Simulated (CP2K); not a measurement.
# CH2FNOSn (SMILES O=C=[N][SnH2][F]): PBE/DZVP-MOLOPT-SR-GTH (core potential)

What is the vertical singlet–triplet gap of CH2FNOSn at PBE/DZVP-MOLOPT-SR-GTH (core potential)? 

The results are computed with CP2K 2026.2.

1 further run of the same task is left out (set aside as unsound or not needed).

## 1. The molecule

CH2FNOSn has 7 atoms, charge 0, and is taken as a singlet. As SMILES, `O=C=[N][SnH2][F]`. The shape is that of a PBE0-D4/def2-TZVP optimisation. This is one conformer, not always the lowest.

Bond lengths: O1–C2 1.165 Å, C2–N3 1.203 Å, N3–Sn4 2.002 Å, Sn4–F5 1.915 Å, Sn4–H6 1.690 Å, Sn4–H7 1.694 Å. Angles: O1–C2–N3 176.3°, C2–N3–Sn4 138.7°, N3–Sn4–F5 104.6°, N3–Sn4–H6 107.3°, N3–Sn4–H7 109.3°, F5–Sn4–H6 107.1°, F5–Sn4–H7 106.4°, H6–Sn4–H7 120.9°.

## 2. A single-point energy at PBE/DZVP-MOLOPT-SR-GTH (core potential)

File molecule.xyz:

```xyz
7

O     -0.221700    -2.869300    -0.931600
C     -0.121500    -1.906800    -0.283800
N     -0.020900    -0.958200     0.449400
Sn     0.157400     1.031600     0.318500
F     -0.877100     1.510000    -1.220100
H     -0.618600     1.696100     1.665200
H      1.763800     1.428500    -0.043200
```

File calc.inp:

```
&GLOBAL
    PROJECT calc
    RUN_TYPE ENERGY
    PRINT_LEVEL MEDIUM
&END GLOBAL
&FORCE_EVAL
    METHOD Quickstep
    &DFT
        BASIS_SET_FILE_NAME BASIS_MOLOPT
        POTENTIAL_FILE_NAME GTH_POTENTIALS
        CHARGE 0
        MULTIPLICITY 1
        &QS
            METHOD GPW
            EPS_DEFAULT 1.0E-10
        &END QS
        &MGRID
            CUTOFF 400
            REL_CUTOFF 50
            NGRIDS 4
        &END MGRID
        &POISSON
            PERIODIC NONE
            POISSON_SOLVER MULTIPOLE
        &END POISSON
        &SCF
            SCF_GUESS ATOMIC
            EPS_SCF 1.0E-06
            MAX_SCF 100
            ADDED_MOS 3
            &DIAGONALIZATION
                ALGORITHM STANDARD
            &END DIAGONALIZATION
            &MIXING
                METHOD PULAY_MIXING
                ALPHA 0.2
                NBUFFER 4
            &END MIXING
        &END SCF
        &XC
            &XC_FUNCTIONAL PBE
            &END XC_FUNCTIONAL
        &END XC
        &PRINT
            &MOMENTS
                PERIODIC F
                REFERENCE COM
                MAX_MOMENT 1
            &END MOMENTS
            &MO ON
                ENERGIES T
                OCCUPATION_NUMBERS T
                NDIGITS 6
                &EACH
                    QS_SCF 0
                &END EACH
                ADD_LAST NUMERIC
            &END MO
            &HIRSHFELD OFF
            &END HIRSHFELD
        &END PRINT
    &END DFT
    &SUBSYS
        &CELL
            ABC [angstrom] 9.6 11.6 9.9
            PERIODIC NONE
        &END CELL
        &TOPOLOGY
            COORD_FILE_NAME molecule.xyz
            COORD_FILE_FORMAT XYZ
            &CENTER_COORDINATES
            &END CENTER_COORDINATES
        &END TOPOLOGY
        &KIND O
            BASIS_SET DZVP-MOLOPT-SR-GTH-q6
            POTENTIAL GTH-PBE-q6
        &END KIND
        &KIND C
            BASIS_SET DZVP-MOLOPT-SR-GTH-q4
            POTENTIAL GTH-PBE-q4
        &END KIND
        &KIND N
            BASIS_SET DZVP-MOLOPT-SR-GTH-q5
            POTENTIAL GTH-PBE-q5
        &END KIND
        &KIND Sn
            BASIS_SET DZVP-MOLOPT-SR-GTH-q4
            POTENTIAL GTH-PBE-q4
        &END KIND
        &KIND F
            BASIS_SET DZVP-MOLOPT-SR-GTH-q7
            POTENTIAL GTH-PBE-q7
        &END KIND
        &KIND H
            BASIS_SET DZVP-MOLOPT-SR-GTH-q1
            POTENTIAL GTH-PBE-q1
        &END KIND
    &END SUBSYS
&END FORCE_EVAL
```

The run is started by

```
$ OMP_NUM_THREADS=1 cp2k.psmp -i calc.inp > calc.out 2>&1
```

The log of the run:

```text
CP2K| version string:                                       CP2K version 2026.2
[...]
 GLOBAL| Method name                                                        CP2K
[...]
 GLOBAL| Run type                                                         ENERGY
[...]
 DFT| Spin restricted Kohn-Sham (RKS) calculation                            RKS
 DFT| Multiplicity                                                             1
[...]
 DFT| Charge                                                                   0
[...]
 FUNCTIONAL| PBE:
 QS| Method:                                                                 GPW
[...]
 QS| Density cutoff [a.u.]:                                                200.0
[...]
 QS| Relative density cutoff [a.u.]:                                        25.0
[...]
                             - Atoms:                                          7
[...]
                             - Spherical basis functions:                     75
[...]
 Number of electrons:                                                         28
[...]
     1 NoMix/Diag. 0.20E+00    1.3     1.06807712       -59.9899076647 -6.00E+01
[...]
    29 Pulay/Diag. 0.20E+00    1.4     0.00000043       -60.5433505596  6.16E-06
  *** SCF run converged in    29 steps ***
[...]
  Overlap energy of the core charge distribution:               0.00000533185511
  Self energy of the core charge distribution:               -154.30557261516822
  Core Hamiltonian energy:                                     44.04591318094116
  Hartree energy:                                              63.85044170470552
  Exchange-correlation energy:                                -14.13413816189902
  Total energy:                                               -60.54335055956545
[...]
                     Mulliken Population Analysis
 #  Atom  Element  Kind  Atomic population                           Net charge
       1     O        1          6.145539                             -0.145539
       2     C        2          3.587395                              0.412605
       3     N        3          5.646743                             -0.646743
       4     Sn       4          3.260603                              0.739397
       5     F        5          7.525254                             -0.525254
       6     H        6          0.917576                              0.082424
       7     H        6          0.916890                              0.083110
 # Total charge                             28.000000                 -0.000000
[...]
  Dipole moment [Debye]
    X=  0.1858213E+01 Y=  0.2501105E+01 Z=  0.2548565E+01  Total=      4.0253777
 ENERGY| Total FORCE_EVAL ( QS ) energy [hartree]            -60.543350559565454
[...]
```

Wall time 41 s (1 thread of Arm Neoverse V1, shared host); peak memory 1.2 GiB.

## 3. The triplet, same level

File job.inp:

```
&GLOBAL
  PROJECT_NAME job
  RUN_TYPE ENERGY
  PRINT_LEVEL MEDIUM
&END GLOBAL

&FORCE_EVAL
  METHOD Quickstep
  &DFT
    BASIS_SET_FILE_NAME BASIS_MOLOPT
    POTENTIAL_FILE_NAME GTH_POTENTIALS
    CHARGE 0
    MULTIPLICITY 3
    UKS T
    &QS
      METHOD GPW
      EPS_DEFAULT 1.0E-10
    &END QS
    &MGRID
      CUTOFF 400
      REL_CUTOFF 50
      NGRIDS 4
    &END MGRID
    &POISSON
      PERIODIC NONE
      POISSON_SOLVER MULTIPOLE
    &END POISSON
    &SCF
      SCF_GUESS ATOMIC
      EPS_SCF 1.0E-06
      MAX_SCF 50
      &OT ON
        MINIMIZER CG
        PRECONDITIONER FULL_ALL
      &END OT
      &OUTER_SCF
        EPS_SCF 1.0E-06
        MAX_SCF 10
      &END OUTER_SCF
    &END SCF
    &XC
      &XC_FUNCTIONAL PBE
      &END XC_FUNCTIONAL
    &END XC
    &PRINT
      &MOMENTS
        PERIODIC F
        REFERENCE COM
        MAX_MOMENT 1
      &END MOMENTS
      &MO_CUBES
        NLUMO 1
        NHOMO -1
        WRITE_CUBE F
      &END MO_CUBES
      &HIRSHFELD OFF
      &END HIRSHFELD
    &END PRINT
  &END DFT
  &SUBSYS
    &CELL
      ABC [angstrom] 9.6 11.6 9.9
      PERIODIC NONE
    &END CELL
    &COORD
      O     -0.221700    -2.869300    -0.931600
      C     -0.121500    -1.906800    -0.283800
      N     -0.020900    -0.958200     0.449400
      Sn     0.157400     1.031600     0.318500
      F     -0.877100     1.510000    -1.220100
      H     -0.618600     1.696100     1.665200
      H      1.763800     1.428500    -0.043200
    &END COORD
    &TOPOLOGY
      &CENTER_COORDINATES
      &END CENTER_COORDINATES
    &END TOPOLOGY
    &KIND O
      BASIS_SET DZVP-MOLOPT-SR-GTH-q6
      POTENTIAL GTH-PBE-q6
    &END KIND
    &KIND C
      BASIS_SET DZVP-MOLOPT-SR-GTH-q4
      POTENTIAL GTH-PBE-q4
    &END KIND
    &KIND N
      BASIS_SET DZVP-MOLOPT-SR-GTH-q5
      POTENTIAL GTH-PBE-q5
    &END KIND
    &KIND Sn
      BASIS_SET DZVP-MOLOPT-SR-GTH-q4
      POTENTIAL GTH-PBE-q4
    &END KIND
    &KIND F
      BASIS_SET DZVP-MOLOPT-SR-GTH-q7
      POTENTIAL GTH-PBE-q7
    &END KIND
    &KIND H
      BASIS_SET DZVP-MOLOPT-SR-GTH-q1
      POTENTIAL GTH-PBE-q1
    &END KIND
  &END SUBSYS
&END FORCE_EVAL
```

The run is started by

```
$ OMP_NUM_THREADS=1 cp2k.psmp job.inp > job.out
```

The log of the run:

```text
CP2K| version string:                                       CP2K version 2026.2
[...]
 GLOBAL| Method name                                                        CP2K
[...]
 GLOBAL| Run type                                                         ENERGY
[...]
 DFT| Spin unrestricted (spin-polarized) Kohn-Sham calculation               UKS
 DFT| Multiplicity                                                             3
[...]
 DFT| Charge                                                                   0
[...]
 FUNCTIONAL| PBE:
 QS| Method:                                                                 GPW
[...]
 QS| Density cutoff [a.u.]:                                                200.0
[...]
 QS| Relative density cutoff [a.u.]:                                        25.0
[...]
                             - Atoms:                                          7
[...]
                             - Spherical basis functions:                     75
[...]
 Number of electrons:                                                         15
[...]
     1 OT CG       0.15E+00    2.1     0.12979397       -57.3328179558 -5.73E+01
[...]
    39 OT CG       0.24E+00    2.3     0.00000056       -60.3316405088 -2.73E-10
  *** SCF run converged in    39 steps ***
[...]
  Overlap energy of the core charge distribution:               0.00000533185511
  Self energy of the core charge distribution:               -154.30557261516822
  Core Hamiltonian energy:                                     44.25413513136162
  Hartree energy:                                              63.81806989774483
  Exchange-correlation energy:                                -14.09827825456332
  Total energy:                                               -60.33164050876998
[...]
                     Mulliken Population Analysis
 #  Atom  Element  Kind  Atomic population (alpha,beta) Net charge  Spin moment
       1     O        1         3.199335     2.881933    -0.081268     0.317402
       2     C        2         1.874353     1.686029     0.439618     0.188324
       3     N        3         2.921735     2.533056    -0.454791     0.388680
       4     Sn       4         2.158468     1.483269     0.358263     0.675199
       5     F        5         3.761934     3.658141    -0.420075     0.103794
       6     H        6         0.526357     0.395706     0.077937     0.130652
       7     H        6         0.557817     0.361866     0.080317     0.195950
 # Total charge and spin       15.000000    13.000000    -0.000000     2.000000
[...]
  Dipole moment [Debye]
    X=  0.1842865E+01 Y=  0.1818006E+00 Z=  0.2443662E+01  Total=      3.0660538
[...]
 HOMO - LUMO gap [eV] :    0.376126
 ENERGY| Total FORCE_EVAL ( QS ) energy [hartree]            -60.331640508769979
[...]
```

Wall time 5.3 min (1 thread of Arm Neoverse V1, shared host); peak memory 1.1 GiB.

## 4. Summary of results

At PBE/DZVP-MOLOPT-SR-GTH (core potential):

| quantity | value |
| --- | --- |
| singlet: total energy | -60.54335 Eh |
| singlet: dipole moment | 4.03 D |
| singlet: HOMO energy | -7.22 eV |
| singlet: LUMO energy | -1.71 eV |
| singlet: HOMO–LUMO gap | 5.51 eV |
| triplet: total energy | -60.33164 Eh |
| triplet: dipole moment | 3.07 D |
| triplet: HOMO energy (highest over α and β) | -1.87 eV |
| triplet: ⟨S²⟩ | 2.007 |
| vertical energy of the triplet above the singlet | 5.761 eV |

**Reading.** At this shape the triplet lies 5.76 eV (133 kcal/mol) above the singlet.
